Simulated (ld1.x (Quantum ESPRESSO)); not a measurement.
# A TM potential for technetium, from input to tests

Task: generate the file, and judge it by its errors in other configurations, its logarithmic derivatives, its ghosts and its cutoff.

Method: ld1.x (Quantum ESPRESSO) 7.5, PBEsol, scalar-relativistic.

### Step 1. The design

Typed settings, in words:

* element: technetium (Tc, Z = 43)
* type: norm-conserving Troullier–Martins (Kleinman–Bylander form)
* frozen core: [Kr]
* valence charge: 7
* reference configuration: 4d5 5s1.5 5p0 (charge +0.5)
* partial waves: 5s (bound): rc 2.40 bohr; 5p (bound, empty): rc 3.55 bohr; 4d (bound): rc 1.65 bohr
* local potential: the d channel
* core correction: not asked for

An earlier all-electron run gives the scale for the radii.

All-electron outer shells of the reference configuration (PBEsol, scalar-relativistic, ld1.x):

```tsv
shell	level (eV)	outermost node (bohr)	outermost maximum (bohr)
4s	-76.96	0.50	0.95
4p	-48.95	0.51	1.03
4d	-10.26	0.50	1.27
5s	-8.17	1.28	2.69
5p	-4.00	1.45	3.41
```

### Step 2. Generating the potential

The input, Tc.in:

```
 &input
   title='Tc', zed=43., rel=1, dft='PBESOL', iswitch=3,
   config='[Kr] 4d5 5s1.5 5p0',
   nld=3, rlderiv=3.85, eminld=-3.0, emaxld=5.0, deld=0.02
 /
 &inputp
   pseudotype=2, tm=.true., lloc=2,
   nlcc=.false.,
   file_pseudopw='Tc.UPF', file_wfcaegen='ae.wfc', file_wfcncgen='nc.wfc', file_beta='beta', file_chi='chi'
 /
3
5S  1  0   1.50   0.00  2.40  2.40  0.0
5P  2  1   0.00   0.00  3.55  3.55  0.0
4D  3  2   5.00   0.00  1.65  1.65  0.0
 &test
   configts(1)='4d5 5s1.5 5p0'
 /
```

Command:

```console
$ ld1.x < Tc.in > Tc.out
```

Output in Tc.out (without the banner and most projector matrices):

```text
     Program LD1 v.7.5
     --------------------------- All-electron run ----------------------------

     Tc
     scalar relativistic calculation

     atomic number is 43.00
     dft =PBESOL   lsd =0 sic =0 latt =0  beta=0.20 tr2=1.0E-14
     Exchange-correlation= PBESOL
                           (   1   4  10   8   0   0   0)
     mesh =1231 r(mesh) = 100.86670 a.u. xmin = -7.00 dx = 0.01250
     1 Ry =  13.60569312 eV, c = 137.03599908

     n l     nl                  e(Ry)          e(Ha)          e(eV)
     1 0     1S 1( 2.00)     -1533.1547      -766.5774    -20859.6329
     2 0     2S 1( 2.00)      -218.9801      -109.4901     -2979.3763
     2 1     2P 1( 6.00)      -196.0517       -98.0258     -2667.4187
     3 0     3S 1( 2.00)       -38.3441       -19.1721      -521.6982
     3 1     3P 1( 6.00)       -30.8191       -15.4095      -419.3149
     4 0     4S 1( 2.00)        -5.6561        -2.8280       -76.9551
     4 1     4P 1( 6.00)        -3.5976        -1.7988       -48.9477
     3 2     3D 1(10.00)       -18.6319        -9.3160      -253.5000
     4 2     4D 1( 5.00)        -0.7540        -0.3770       -10.2586
     5 0     5S 1( 1.50)        -0.6003        -0.3002        -8.1680
     5 1     5P 1( 0.00)        -0.2937        -0.1468        -3.9958

     final scf error:  3.2E-15 reached in  22 iterations

     Etot =   -8566.446130 Ry,   -4283.223065 Ha, -116552.437196 eV

     Ekin =    8844.885979 Ry,    4422.442990 Ha,  120340.804343 eV
     Encl =  -20638.986758 Ry,  -10319.493379 Ha, -280807.720198 eV
     Eh   =    3479.339662 Ry,    1739.669831 Ha,   47338.827711 eV
     Exc  =    -251.685013 Ry,    -125.842507 Ha,   -3424.349053 eV

     normalization and overlap integrals

     s(1S/1S) =  1.000000  <r> =   0.0343  <r2> =    0.0016  r(max) =   0.0224
     s(2S/2S) =  1.000000  <r> =   0.1497  <r2> =    0.0264  r(max) =   0.1257
     s(2P/2P) =  1.000000  <r> =   0.1304  <r2> =    0.0208  r(max) =   0.1004
     s(3S/3S) =  1.000000  <r> =   0.4157  <r2> =    0.1979  r(max) =   0.3730
     s(3P/3P) =  1.000000  <r> =   0.4166  <r2> =    0.2019  r(max) =   0.3638
     s(4S/4S) =  1.000000  <r> =   1.0575  <r2> =    1.2677  r(max) =   0.9525
     s(4P/4P) =  1.000000  <r> =   1.1724  <r2> =    1.5762  r(max) =   1.0266
     s(3D/3D) =  1.000000  <r> =   0.3991  <r2> =    0.1912  r(max) =   0.3131
     s(4D/4D) =  1.000000  <r> =   1.6986  <r2> =    3.5226  r(max) =   1.2697
     s(5S/5S) =  1.000000  <r> =   3.1363  <r2> =   11.1970  r(max) =   2.6880
     s(5P/5P) =  1.000000  <r> =   4.1380  <r2> =   19.7367  r(max) =   3.4086

     ------------------------ End of All-electron run ------------------------

     --------------------- Generating NC pseudopotential ---------------------

      Generating local pot.: lloc=2, matching radius rcloc =   1.6500

      Wfc   5S  rcut= 2.372  Using Troullier-Martins method

      Wfc   5P  rcut= 3.539  Using Troullier-Martins method

     ------------------- End of pseudopotential generation -------------------

     [... the all-electron block is printed once more ...]


     Computing logarithmic derivative in   3.83845
     Message from routine run_pseudo:
     Warning: convergence not achieved
     Computing logarithmic derivative in   3.83845
     Computing the partial wave expansion
     R is outside the sphere for l=    0 j= 0.00
     R is outside the sphere for l=    1 j= 0.00
       no projector for channel:   2

     ---------------------- Testing the pseudopotential ----------------------

     Tc
     scalar relativistic calculation

     atomic number is 43.00   valence charge is  7.00
     dft =PBESOL   lsd =0 sic =0 latt =0  beta=0.20 tr2=1.0E-14
     mesh =1231 r(mesh) = 100.86670 xmin = -7.00 dx = 0.01250

     n l     nl             e AE (Ry)        e PS (Ry)    De AE-PS (Ry)
     3 2     4D   1( 5.00)       -0.75399       -0.75399        0.00000
     1 0     5S   1( 1.50)       -0.60034       -0.60034        0.00000
     2 1     5P   1( 0.00)       -0.29369       -0.29369        0.00000

     eps = 4.0E-11  iter =201

     Etot =   -8566.446130 Ry,   -4283.223065 Ha, -116552.437196 eV
     Etotps =   -22.493151 Ry,     -11.246575 Ha,    -306.034908 eV

     Ekin =      23.115246 Ry,      11.557623 Ha,     314.498937 eV
     Encl =     -61.076089 Ry,     -30.538045 Ha,    -830.982527 eV
     Ehrt =      19.156792 Ry,       9.578396 Ha,     260.641439 eV
     Ecxc =      -4.412796 Ry,      -2.206398 Ha,     -60.039151 eV
     Epseu=       0.723697 Ry,       0.361848 Ha,       9.846394 eV

     ---------------------- End of pseudopotential test ----------------------
```

Wall time 3.7 s (1 thread of Neoverse-N1, shared host). This counts the later configuration tests of the new file too.

Partial waves on a coarse radial grid (AE all-electron, PS pseudo):

```
r (bohr)    5p AE   5p PS    4d AE   4d PS
   0.178   0.0379  0.0025  -0.3283  0.0142
   0.355   0.1226  0.0099  -0.2991  0.1000
   0.533  -0.0415  0.0225   0.0648  0.2757
   0.710  -0.1841  0.0401   0.4145  0.4900
   0.888  -0.2305  0.0631   0.6504  0.6720
   1.065  -0.1966  0.0915   0.7716  0.7779
   1.243  -0.1158  0.1255   0.8101  0.8117
   1.420  -0.0161  0.1647   0.7964  0.7966
   1.598   0.0866  0.2088   0.7533  0.7533
   1.775   0.1820  0.2565   0.6960  0.6960
   1.953   0.2668  0.3066   0.6331  0.6331
   2.130   0.3388  0.3563   0.5704  0.5704
   2.308   0.3985  0.4039   0.5101  0.5101
   2.485   0.4460  0.4461   0.4542  0.4542
   2.662   0.4826  0.4814   0.4029  0.4029
   2.840   0.5095  0.5086   0.3562  0.3562
   3.018   0.5277  0.5273   0.3141  0.3141
   3.195   0.5381  0.5380   0.2765  0.2765
   3.373   0.5420  0.5420   0.2428  0.2428
   3.550   0.5402  0.5402   0.2130  0.2130
   3.728   0.5338  0.5338   0.1864  0.1864
   3.905   0.5236  0.5236   0.1630  0.1630
   4.083   0.5103  0.5103   0.1423  0.1423
   4.260   0.4947  0.4947   0.1241  0.1241
   4.438   0.4772  0.4772   0.1081  0.1081
   4.615   0.4587  0.4587   0.0941  0.0941
```

### Step 3. Configuration tests

The input, Tc.test.in:

```
 &input
   title='Tc', zed=43., rel=1, dft='PBESOL', iswitch=2,
   config='[Kr] 4d5 5s1.5 5p0'
 /
 &test
   file_pseudo='Tc.UPF', nconf=8,
   configts(1)='4d5 5s1.5 5p0',
   configts(2)='4d5 5s2 5p0',
   configts(3)='4d5 5s1 5p0',
   configts(4)='4d5 5s0 5p0',
   configts(5)='4d4 5s0 5p0',
   configts(6)='4d4 5s2 5p1',
   configts(7)='4d5.5 5s1.5 5p0',
   configts(8)='4d5 5s0 5p2'
 /
```

Command:

```console
$ ld1.x < Tc.test.in > Tc.test.out
```

Tc.test.out, the pseudopotential blocks, each with the warnings that came before it:

```text
     Warning: convergence not achieved
     ---------------------- Testing the pseudopotential ----------------------

     Tc
     scalar relativistic calculation

     atomic number is 43.00   valence charge is  7.00
     dft =PBESOL   lsd =0 sic =0 latt =0  beta=0.20 tr2=1.0E-14
     mesh =1231 r(mesh) = 100.86670 xmin = -7.00 dx = 0.01250

     n l     nl             e AE (Ry)        e PS (Ry)    De AE-PS (Ry)
     3 2     4D   1( 5.00)       -0.75399       -0.75399        0.00000
     1 0     5S   1( 1.50)       -0.60034       -0.60034        0.00000
     2 1     5P   1( 0.00)       -0.29369       -0.29369        0.00000

     eps = 4.7E-11  iter =201

     Etot =   -8566.446130 Ry,   -4283.223065 Ha, -116552.437196 eV
     Etotps =   -22.493151 Ry,     -11.246575 Ha,    -306.034908 eV

     Ekin =      23.115246 Ry,      11.557623 Ha,     314.498937 eV
     Encl =     -61.076089 Ry,     -30.538045 Ha,    -830.982527 eV
     Ehrt =      19.156792 Ry,       9.578396 Ha,     260.641439 eV
     Ecxc =      -4.412796 Ry,      -2.206398 Ha,     -60.039151 eV
     Epseu=       0.723697 Ry,       0.361848 Ha,       9.846394 eV

     ---------------------- End of pseudopotential test ----------------------

     Warning: convergence not achieved
     ---------------------- Testing the pseudopotential ----------------------

     Tc
     [...]
     n l     nl             e AE (Ry)        e PS (Ry)    De AE-PS (Ry)
     3 2     4D   1( 5.00)       -0.49027       -0.49130        0.00103
     1 0     5S   1( 2.00)       -0.37346       -0.37334       -0.00012
     2 1     5P   1( 0.00)       -0.10128       -0.10113       -0.00014

     eps = 1.1E-11  iter =201

     Etot =   -8566.688916 Ry,   -4283.344458 Ha, -116555.740469 eV
     Etotps =   -22.735956 Ry,     -11.367978 Ha,    -309.338439 eV
     dEtot_ae =      -0.242786 Ry
     dEtot_ps =      -0.242805 Ry,   Delta E=       0.000019 Ry

     [...]
     ---------------------- End of pseudopotential test ----------------------

     Warning: convergence not achieved
     ---------------------- Testing the pseudopotential ----------------------

     Tc
     [...]
     n l     nl             e AE (Ry)        e PS (Ry)    De AE-PS (Ry)
     3 2     4D   1( 5.00)       -1.03749       -1.03620       -0.00129
     1 0     5S   1( 1.00)       -0.84008       -0.83999       -0.00010
     2 1     5P   1( 0.00)       -0.50251       -0.50256        0.00005

     eps = 9.1E-11  iter =201

     Etot =   -8566.086543 Ry,   -4283.043271 Ha, -116547.544766 eV
     Etotps =   -22.133509 Ry,     -11.066755 Ha,    -301.141738 eV
     dEtot_ae =       0.359587 Ry
     dEtot_ps =       0.359641 Ry,   Delta E=      -0.000054 Ry

     [...]
     ---------------------- End of pseudopotential test ----------------------

     Warning: n=2, l=1 expected 0 nodes, found 1
     ---------------------- Testing the pseudopotential ----------------------

     Tc
     [...]
     n l     nl             e AE (Ry)        e PS (Ry)    De AE-PS (Ry)
     3 2     4D   1( 5.00)       -1.65310       -1.64712       -0.00598  !
     1 0     5S   1( 0.00)       -1.34717       -1.34254       -0.00464
     2 1     5P   1( 0.00)       -0.95185       -0.95185        0.00000

     eps = 4.2E-15  iter = 13

     Etot =   -8564.995815 Ry,   -4282.497908 Ha, -116532.704661 eV
     Etotps =   -21.044164 Ry,     -10.522082 Ha,    -286.320443 eV
     dEtot_ae =       1.450315 Ry
     dEtot_ps =       1.448986 Ry,   Delta E=       0.001328 Ry

     [...]
     ---------------------- End of pseudopotential test ----------------------

     ---------------------- Testing the pseudopotential ----------------------

     Tc
     [...]
     n l     nl             e AE (Ry)        e PS (Ry)    De AE-PS (Ry)
     3 2     4D   1( 4.00)       -2.58222       -2.58351        0.00129
     1 0     5S   1( 0.00)       -2.02983       -2.01842       -0.01140  !
     2 1     5P   1( 0.00)       -1.55725       -2.00129        0.44404  !

     eps = 4.5E-15  iter = 16

     Etot =   -8562.887121 Ry,   -4281.443561 Ha, -116504.014420 eV
     Etotps =   -18.938201 Ry,      -9.469100 Ha,    -257.667350 eV
     dEtot_ae =       3.559008 Ry
     dEtot_ps =       3.554950 Ry,   Delta E=       0.004059 Ry

     [...]
     ---------------------- End of pseudopotential test ----------------------

     Warning: convergence not achieved
     ---------------------- Testing the pseudopotential ----------------------

     Tc
     [...]
     n l     nl             e AE (Ry)        e PS (Ry)    De AE-PS (Ry)
     3 2     4D   1( 4.00)       -0.77043       -0.78339        0.01297  !
     1 0     5S   1( 2.00)       -0.50434       -0.50356       -0.00078
     2 1     5P   1( 1.00)       -0.18474       -0.18259       -0.00215

     eps = 5.3E-11  iter =201

     Etot =   -8566.202885 Ry,   -4283.101442 Ha, -116549.127682 eV
     Etotps =   -22.242768 Ry,     -11.121384 Ha,    -302.628277 eV
     dEtot_ae =       0.243245 Ry
     dEtot_ps =       0.250383 Ry,   Delta E=      -0.007138 Ry

     [...]
     ---------------------- End of pseudopotential test ----------------------

     Warning: convergence not achieved
     ---------------------- Testing the pseudopotential ----------------------

     Tc
     [...]
     n l     nl             e AE (Ry)        e PS (Ry)    De AE-PS (Ry)
     3 2     4D   1( 5.50)       -0.40675       -0.40509       -0.00166
     1 0     5S   1( 1.50)       -0.34048       -0.34151        0.00103
     2 1     5P   1( 0.00)       -0.08468       -0.08545        0.00077

     eps = 6.7E-12  iter =201

     Etot =   -8566.734537 Ry,   -4283.367269 Ha, -116556.361181 eV
     Etotps =   -22.781072 Ry,     -11.390536 Ha,    -309.952280 eV
     dEtot_ae =      -0.288408 Ry
     dEtot_ps =      -0.287922 Ry,   Delta E=      -0.000486 Ry

     [...]
     ---------------------- End of pseudopotential test ----------------------

     ---------------------- Testing the pseudopotential ----------------------

     Tc
     [...]
     n l     nl             e AE (Ry)        e PS (Ry)    De AE-PS (Ry)
     3 2     4D   1( 5.00)       -0.67942       -0.68142        0.00200
     1 0     5S   1( 0.00)       -0.49690       -0.49654       -0.00036
     2 1     5P   1( 2.00)       -0.19785       -0.19771       -0.00014

     eps = 4.0E-15  iter = 16

     Etot =   -8566.116663 Ry,   -4283.058332 Ha, -116547.954577 eV
     Etotps =   -22.163780 Ry,     -11.081890 Ha,    -301.553590 eV
     dEtot_ae =       0.329466 Ry
     dEtot_ps =       0.329371 Ry,   Delta E=       0.000096 Ry

     [...]
     ---------------------- End of pseudopotential test ----------------------
```

Excitation and ionisation energies from 4d5 5s1.5 5p0, with the error of the potential. A star marks tests that logged a warning.

| valence configuration | charge | ΔE all-electron (eV) | error AE − PS (meV) |
| --- | --- | --- | --- |
| 4d5 5s2 5p0 * | 0 | -3.303 | +0.3 |
| 4d5 5s1 5p0 * | +1 | 4.892 | -0.7 |
| 4d5 5s0 5p0 * | +2 | 19.733 | +18 |
| 4d4 5s0 5p0 | +3 | 48.423 | +55 |
| 4d4 5s2 5p1 * | 0 | 3.310 | -97 |
| 4d5.5 5s1.5 5p0 * | 0 | -3.924 | -6.6 |
| 4d5 5s0 5p2 | 0 | 4.483 | +1.3 |

### Step 4. Does it scatter like the atom?

Taken from the files of the generation run. The phase is arctan(r·u′/u) with u = r·R, unwrapped, with energies in Ry. A pole is an energy at which the radial function vanishes at the test radius. The pseudo phase is shifted by a multiple of π to meet the all-electron one at the reference energy. Levels narrower than the energy grid can be missing from the poles. The last column is the largest difference on the grid between −1 and +1 Ry.

```tsv
channel	radius (bohr)	reference (Ry)	poles AE	poles PS	window around the reference with phases within 0.05 rad (Ry)	largest difference near zero (rad)
s	3.84	-0.60	-0.12, 3.54	-0.13, 2.60	below 0.8	0.054
p	3.84	-0.29	0.54, 4.37	-2.17, 0.53, 3.78	-2.2 to 1.6	0.006
d	3.84	-0.75	-0.70, 1.83	-0.70, 1.83	the whole range	0.000
```

Phases (rad) along the scan:

```
E (Ry)    s AE    s PS    d AE    d PS
 -3.00   1.398   1.398   1.415   1.415
 -2.52   1.375   1.375   1.399   1.399
 -2.04   1.339   1.339   1.377   1.377
 -1.56   1.270   1.270   1.341   1.341
 -1.08   1.048   1.046   1.253   1.253
 -0.60  -0.989  -0.989  -1.736  -1.736
 -0.12  -1.572  -1.575  -1.972  -1.972
  0.36  -1.720  -1.729  -2.633  -2.633
  0.84  -1.888  -1.941  -4.260  -4.260
  1.32  -2.494  -3.239  -4.590  -4.590
  1.80  -4.174  -4.456  -4.707  -4.707
  2.28  -4.518  -4.645  -4.786  -4.786
  2.76  -4.626  -4.743  -4.881  -4.881
  3.24  -4.685  -4.862  -5.102  -5.103
  3.72  -4.728  -5.480  -6.638  -6.645
  4.20  -4.767  -7.571  -7.575  -7.576
  4.68  -4.813  -7.751  -7.729  -7.730
```

### Step 5. Cutoff and ghost test in a Bessel basis

This step uses the generator's waves and projectors in a separate script. Basis: spherical Bessel functions vanishing at 20 bohr, q² up to the cutoff; potential fixed at the reference.

All-electron valence levels (Ry): 5s -0.6003, 5p -0.2937, 4d -0.7540. The lowest levels of each channel (Ry) by cutoff; the last column sums, over occupied levels, occupation times the distance from the level at 400 Ry. A positive value at high cutoff is not a bound level.

```
cutoff (Ry)     s #1     s #2     p #1     p #2     d #1    f #1  Σ f·Δε (mRy)
          8  -3.5210  -0.5946  -0.2937  -0.0449  -0.2435  0.0305        2560.9
         12  -5.4470  -0.5986  -0.3683  -0.2932  -0.3908  0.0305        1818.5
         18  -6.5441  -0.6001  -1.4555  -0.2937  -0.5741  0.0304         899.6
         25  -6.8108  -0.6001  -1.9580  -0.2937  -0.6736  0.0304         402.3
         35  -6.8984  -0.6003  -2.1467  -0.2937  -0.7388  0.0304          75.9
         45  -6.9070  -0.6003  -2.1741  -0.2937  -0.7518  0.0304          10.9
         50  -6.9073  -0.6003  -2.1760  -0.2937  -0.7535  0.0304           2.4
         55  -6.9074  -0.6003  -2.1766  -0.2937  -0.7538  0.0304           0.8
         70  -6.9082  -0.6003  -2.1767  -0.2937  -0.7539  0.0304           0.4
        400  -6.9087  -0.6003  -2.1771  -0.2937  -0.7540  0.0304           0.0
```

The sum stays within 10 mRy from 50 Ry and within 1 mRy from 55 Ry. The sum leaves out empty levels, which can need more. Ghost test: ghost states, bound below the all-electron valence or empty levels of the same l: s at -94.0 eV, p at -29.6 eV.

### Step 6. What came out

| quantity | value |
| --- | --- |
| cutoffs for 10 and 1 mRy, occupied levels | 50 Ry and 55 Ry |
| bound ghosts | s at -94.00 eV, p at -29.62 eV |
| largest test error (AE − PS) | -97 meV, for 4d4 5s2 5p1 (one of 6 tests with a warning) |
| largest phase difference near zero energy, channels read | 0.054 rad |

In words: A bound ghost (s, p) makes it unfit for use: electrons can fall into a state that the atom doesn't have. The worst unpolarised test, 4d4 5s2 5p1, is off by 97 meV on 3.3 eV; by total energies transferability rates as fair. The potential is of middling hardness: the looser tolerance needs 50 Ry. The slowest occupied level is 4d: taken alone it needs 50 Ry to come within 1 mRy, against 15 Ry for 5s. Near zero energy the largest phase difference among the channels read is 0.05 rad, in the s channel. The pseudo curves have a pole with no partner nearby in the atom's: p at -2.17 Ry. These are tests on the free atom; a crystal test is still owed.
